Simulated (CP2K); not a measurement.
# GaSnPH6 (SMILES [PH2][SnH2][GaH2]): GFN1-xTB

Aim: the energy difference between two shapes of GaSnPH6 at GFN1-xTB, from 2 runs. 

The results are computed with CP2K 2026.2.

2 further runs of the same task are left out: 2 set aside as unsound or not needed.

**1. The structure to begin with**

GaSnPH6 has 9 atoms, charge 0, and is taken as a singlet. As SMILES, `[PH2][SnH2][GaH2]`. Geometry: a GFN2-xTB relaxation, a rough one for these elements and not checked as a minimum. This is one conformer, not always the lowest.

Bond lengths: P1–Sn2 2.535 Å, Sn2–Ga3 2.632 Å, P1–H4 1.383 Å, P1–H5 1.382 Å, Sn2–H6 1.714 Å, Sn2–H7 1.727 Å, Ga3–H8 1.599 Å, Ga3–H9 1.591 Å. Some angles: P1–Sn2–Ga3 126.9°, P1–Sn2–H6 102.8°, P1–Sn2–H7 110.1°, Ga3–Sn2–H6 102.9°, Ga3–Sn2–H7 112.0°, Sn2–P1–H4 94.0°, Sn2–P1–H5 93.4°, Sn2–Ga3–H8 126.5°, Sn2–Ga3–H9 119.9°, H6–Sn2–H7 96.7°.

**2. Energy and gradient at GFN1-xTB**

run.py

```python
import numpy as np
from ase import Atoms
from ase.calculators.cp2k import CP2K

atoms = Atoms(['P', 'Sn', 'Ga', 'H', 'H', 'H', 'H', 'H', 'H'],
              positions=[(-1.866140, 1.089600, -1.202790),
                         (0.333630, 0.408990, -0.141940),
                         (0.708400, -1.500550, 1.630080),
                         (-1.890980, 0.014030, -2.072600),
                         (-1.258160, 1.907340, -2.136330),
                         (0.795200, 1.819930, 0.714050),
                         (1.600720, 0.461630, -1.314010),
                         (0.567800, -3.072660, 1.376570),
                         (1.009530, -1.128310, 3.146970)])
atoms.set_cell([19.5, 21.0, 21.3])
atoms.center()
cp2k_input = """
&FORCE_EVAL
  METHOD Quickstep
  &DFT
    CHARGE 0
    MULTIPLICITY 1
    # Quickstep
    &QS
      METHOD XTB
      EPS_DEFAULT 1.0E-10
      &XTB
        GFN_TYPE TBLITE
        &TBLITE
          METHOD GFN1
        &END TBLITE
        CHECK_ATOMIC_CHARGES F
      &END XTB
    &END QS
    # isolated system
    &POISSON
      PERIODIC NONE
      POISSON_SOLVER ANALYTIC
    &END POISSON
    # self-consistent field
    &SCF
      SCF_GUESS ATOMIC
      EPS_SCF 1.0E-07
      MAX_SCF 150
      ADDED_MOS 4
      &DIAGONALIZATION
        ALGORITHM STANDARD
      &END DIAGONALIZATION
      &MIXING
        METHOD DIRECT_P_MIXING
        ALPHA 0.4
      &END MIXING
      &SMEAR ON
        METHOD FERMI_DIRAC
        ELECTRONIC_TEMPERATURE [K] 300
      &END SMEAR
    &END SCF
    # extra output
    &PRINT
      &MOMENTS
        PERIODIC F
        REFERENCE COM
        MAX_MOMENT 1
      &END MOMENTS
      &MO ON
        ENERGIES T
        OCCUPATION_NUMBERS T
        NDIGITS 6
        &EACH
          QS_SCF 0
        &END EACH
        ADD_LAST NUMERIC
      &END MO
      &HIRSHFELD OFF
      &END HIRSHFELD
    &END PRINT
  &END DFT
  &SUBSYS
  &END SUBSYS
&END FORCE_EVAL
"""
calc = CP2K(command="cp2k.psmp -s", label="gas", inp=cp2k_input, basis_set=None, basis_set_file=None, potential_file=None, pseudo_potential=None, xc=None, cutoff=None, max_scf=None, charge=None, uks=False,
            force_eval_method=None, print_level="LOW", poisson_solver=None, stress_tensor=False)
atoms.calc = calc
e = atoms.get_potential_energy()
f = atoms.get_forces()
print(f"energy = {e:.6f} eV")
print("forces (eV/angstrom):")
for s, v in zip(atoms.get_chemical_symbols(), f):
    print(f"{s:2s} {v[0]:10.5f} {v[1]:10.5f} {v[2]:10.5f}")
```

On the command line:

```console
OMP_NUM_THREADS=1 python run.py
```

Output:

```text
energy = -263.666045 eV
forces (eV/angstrom):
P     0.02656    0.03145    0.23227
Sn   -0.01836   -0.55833    0.32467
Ga   -0.07983   -0.00172   -0.05152
H    -0.01551   -0.09486   -0.10597
H     0.05342    0.06312   -0.13475
H     0.05288    0.18833    0.00468
H    -0.01798    0.05414    0.00443
H     0.02995    0.31054   -0.04635
H    -0.03113    0.00734   -0.22744
```

gas.out (excerpt; [...] marks lines left out):

```text
CP2K| version string:                                       CP2K version 2026.2
[...]
 GLOBAL| Method name                                                        CP2K
[...]
 GLOBAL| Run type                                                   ENERGY_FORCE
[...]
 *** WARNING in qs_kind_types.F:2330 :: Information provided in the input ***
 *** file regarding BASIS for KIND <P> will be ignored!                   ***
 *** WARNING in qs_kind_types.F:2330 :: Information provided in the input ***
 *** file regarding BASIS for KIND <Sn> will be ignored!                  ***
 *** WARNING in qs_kind_types.F:2330 :: Information provided in the input ***
 *** file regarding BASIS for KIND <Ga> will be ignored!                  ***
 *** WARNING in qs_kind_types.F:2330 :: Information provided in the input ***
 *** file regarding BASIS for KIND <H> will be ignored!                   ***
[...]
  *** SCF run converged in    12 steps ***
[...]
 ENERGY| Total FORCE_EVAL ( QS ) energy [hartree]             -9.689549275659578
[...]
```

It took 1.5 s on 1 thread of Arm Neoverse N1, shared host; peak memory 0.14 GiB.

**3. The distorted shape at the same level**

job.py

```python
import numpy as np
from ase import Atoms
from ase.calculators.cp2k import CP2K

atoms = Atoms(['P', 'Sn', 'Ga', 'H', 'H', 'H', 'H', 'H', 'H'],
              positions=[(-1.877343, 1.203889, -1.298852),
                         (0.234991, 0.479110, -0.188073),
                         (0.763488, -1.377921, 1.577441),
                         (-1.849340, -0.033705, -1.988107),
                         (-1.188542, 1.923097, -2.103671),
                         (0.765572, 1.775171, 0.810971),
                         (1.626112, 0.312184, -1.397047),
                         (0.577172, -3.159661, 1.445866),
                         (1.030599, -1.167928, 3.196335)])
atoms.set_cell([19.5, 21.1, 21.3])
atoms.center()
template = """
&FORCE_EVAL
   METHOD QUICKSTEP
   &DFT
      &QS
         METHOD XTB
         EPS_DEFAULT 1.0E-10
         &XTB
            GFN_TYPE TBLITE
            &TBLITE
               METHOD GFN1
            &END TBLITE
            CHECK_ATOMIC_CHARGES F
         &END XTB
      &END QS
      &POISSON
         PERIODIC NONE
         POISSON_SOLVER ANALYTIC
      &END POISSON
      &SCF
         SCF_GUESS ATOMIC
         EPS_SCF 1.0E-07
         MAX_SCF 150
         ADDED_MOS 4
         &DIAGONALIZATION
            ALGORITHM STANDARD
         &END DIAGONALIZATION
         &MIXING
            METHOD DIRECT_P_MIXING
            ALPHA 0.4
         &END MIXING
         &SMEAR ON
            METHOD FERMI_DIRAC
            ELECTRONIC_TEMPERATURE [K] 300
         &END SMEAR
      &END SCF
      &PRINT
         &MOMENTS
            PERIODIC F
            REFERENCE COM
            MAX_MOMENT 1
         &END MOMENTS
         &MO ON
            ENERGIES T
            OCCUPATION_NUMBERS T
            NDIGITS 6
            &EACH
               QS_SCF 0
            &END EACH
            ADD_LAST NUMERIC
         &END MO
         &HIRSHFELD OFF
         &END HIRSHFELD
      &END PRINT
   &END DFT
   &SUBSYS
   &END SUBSYS
&END FORCE_EVAL
"""
calculator = CP2K(command="cp2k.psmp -s", label="molecule", inp=template, basis_set=None, basis_set_file=None, potential_file=None, pseudo_potential=None, xc=None, cutoff=None, max_scf=None, charge=None, uks=False,
            force_eval_method=None, print_level="LOW", poisson_solver=None, stress_tensor=False)
atoms.calc = calculator
e = atoms.get_potential_energy()
f = atoms.get_forces()
print(f"energy = {e:.6f} eV")
print("forces (eV/angstrom):")
for s, v in zip(atoms.get_chemical_symbols(), f):
    print(f"{s:2s} {v[0]:10.5f} {v[1]:10.5f} {v[2]:10.5f}")
```

On the command line:

```console
OMP_NUM_THREADS=1 python job.py
```

Output:

```text
energy = -262.995226 eV
forces (eV/angstrom):
P    -1.65775   -2.06995    2.06411
Sn    1.14473   -0.85345    0.11994
Ga   -0.43668   -1.52483    0.56748
H    -0.04708    0.78710   -0.17858
H     1.45879    1.30444   -2.23124
H     0.16029    0.34305   -0.18540
H    -0.79681    0.36497    0.68755
H     0.18986    1.44513   -0.14883
H    -0.01534    0.20353   -0.69503
```

molecule.out (excerpt; [...] marks lines left out):

```text
CP2K| version string:                                       CP2K version 2026.2
[...]
 GLOBAL| Method name                                                        CP2K
[...]
 GLOBAL| Run type                                                   ENERGY_FORCE
[...]
 *** WARNING in qs_kind_types.F:2330 :: Information provided in the input ***
 *** file regarding BASIS for KIND <P> will be ignored!                   ***
 *** WARNING in qs_kind_types.F:2330 :: Information provided in the input ***
 *** file regarding BASIS for KIND <Sn> will be ignored!                  ***
 *** WARNING in qs_kind_types.F:2330 :: Information provided in the input ***
 *** file regarding BASIS for KIND <Ga> will be ignored!                  ***
 *** WARNING in qs_kind_types.F:2330 :: Information provided in the input ***
 *** file regarding BASIS for KIND <H> will be ignored!                   ***
[...]
  *** SCF run converged in    13 steps ***
[...]
 ENERGY| Total FORCE_EVAL ( QS ) energy [hartree]             -9.664897122066439
[...]
```

Wall time 1.5 s (1 thread of Arm Neoverse N1, shared host); peak memory 0.14 GiB.

**4. Summary of results**

At GFN1-xTB:

```
                                                  quantity        value
                                 first shape: total energy  -9.68955 Eh
    first shape: dipole moment (from atomic charges alone)       0.53 D
                                  first shape: HOMO energy    -10.78 eV
                                  first shape: LUMO energy     -7.13 eV
                                first shape: HOMO–LUMO gap      3.65 eV
                             distorted shape: total energy  -9.66490 Eh
distorted shape: dipole moment (from atomic charges alone)       1.77 D
                              distorted shape: HOMO energy    -11.03 eV
                              distorted shape: LUMO energy     -7.79 eV
                            distorted shape: HOMO–LUMO gap      3.24 eV
                    energy change with the atoms displaced     0.671 eV
```

With the atoms displaced the energy rises by 0.67 eV (64.7 kJ/mol). The first shape isn't relaxed at this level, so the change isn't measured from a minimum. The dipole (first shape) comes from point charges on the atoms alone, without atomic dipoles, so it is partial. The dipole (distorted shape) comes from point charges on the atoms alone, without atomic dipoles, so it is partial.
